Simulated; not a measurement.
**KGaH6: from a guess to a relaxed structure**

Where does this trial cell of KGaH6 go when cell and atoms are let free?

Method: DFT PBE, scalar-relativistic, plane waves, PAW.

2 further runs of the same task are left out: 2 that didn't finish.

**1. The starting structure**

It takes space group Pm-3m (No. 221, cubic). The conventional cell has a = 4.536 Å, b = 4.536 Å, c = 4.536 Å, α = 90.00°, β = 90.00°, γ = 90.00°. K (site symmetry m-3m) has 6 H at 1.72 Å as nearest neighbours. Ga (site symmetry m-3m) is surrounded by 24 H at 3.25 Å. Around H (site symmetry 4mm) lie 1 H at 1.10 Å.

Coordinates:

```xyz
8
Lattice="4.5355 0.0000 0.0000 0.0000 4.5355 0.0000 0.0000 0.0000 4.5355" Properties=species:S:1:pos:R:3 pbc="T T T"
K     0.0000    0.0000    0.0000
Ga    2.2678    2.2678    2.2678
H     2.8193    0.0000    0.0000
H     1.7163    0.0000    0.0000
H     0.0000    2.8193    0.0000
H     0.0000    1.7163    0.0000
H     0.0000    0.0000    2.8193
H     0.0000    0.0000    1.7163
```

The cell is invented: random cell by space group and Wyckoff sites (Pm-3m, No. 221). Its size is a rough estimate.

**2. The guess as it stands, on a coarse mesh**

Input file input.yaml:

```yaml
crystal:
  lattice:
    - [4.53554884, 0.0, 0.0]
    - [0.0, 4.53554884, 0.0]
    - [0.0, 0.0, 4.53554884]
  atoms:
    - { symbol: K, position: [0.0, 0.0, 0.0] }
    - { symbol: Ga, position: [0.5, 0.5, 0.5] }
    - { symbol: H, position: [0.62159295, 0.0, 0.0] }
    - { symbol: H, position: [0.37840705, 0.0, 0.0] }
    - { symbol: H, position: [0.0, 0.62159295, 0.0] }
    - { symbol: H, position: [0.0, 0.37840705, 0.0] }
    - { symbol: H, position: [0.0, 0.0, 0.62159295] }
    - { symbol: H, position: [0.0, 0.0, 0.37840705] }
basis:
  ecutwfc: 420
kpoints:
  mp_grid: { grid: [4, 4, 4] }
hamiltonian:
  xc: pbe
scf:
  occupations: { method: gaussian, width: 0.1 }
  lower_state_search: "off"
output:
  forces: true
  stress: true
  eigenvalues: true
```

Command:

```bash
> dft run input.yaml --threads 1 --pin off --max-ram 2048MiB --backend cpu --events-out ev --progress --plain --runs-dir out
```

The log of the run, cut to the lines that bear on the results:

```text
[...]
SCF converged after 10 iterations
Free energy (F): -5405.591650 eV
[...]
E sigma→0 (E₀):  -5405.575565 eV
Entropy (-TS):   -0.032170 eV (-4.021 meV/atom)
Fermi energy:    4.210166 eV
[...]
--- Forces (eV/Å), atoms counted from 1 ---
  atom   1  K     -0.00000000     0.00000000     0.00000000
  atom   2  Ga     0.00000000    -0.00000000     0.00000000
  atom   3  H     -5.77505440     0.00000000     0.00000000
  atom   4  H      5.77505440    -0.00000000     0.00000000
  atom   5  H     -0.00000000    -5.77505440    -0.00000000
  atom   6  H      0.00000000     5.77505440    -0.00000000
  atom   7  H      0.00000000    -0.00000000    -5.77505440
  atom   8  H      0.00000000    -0.00000000     5.77505440
[...]
--- Stress (GPa, compression-positive) ---
        8.216723       0.000000       0.000000
       -0.000000       8.216723      -0.000000
       -0.000000       0.000000       8.216723
  P = ⅓ Tr σ = 8.2167 GPa (82.167 kbar)
--- Band table (eV; the first three rows and the last of 10) ---
  k-point 0: bands = ["-27.9847", "-11.9317", "-11.9317", "-11.9317", "-11.3612", "-11.3612", "-11.3586", "-11.3586", "-11.3586", "-4.6228", "-2.9904", "-2.9904", "-0.0340", "5.1261", "5.1261", "5.1261", "9.1005", "9.1005", "9.1005", "9.2856", "9.2856", "9.2856"]
[...]
```

Run time: 1.9 s. Hardware: 1 thread of Arm Neoverse V1, shared host; peak memory 0.31 GiB.

From the probe: pressure 8.2 GPa, largest force 5.78 eV/Å, gap on this mesh none (metal). A cheap, loose relaxation comes first.

(Continued in part 2 of 4.)
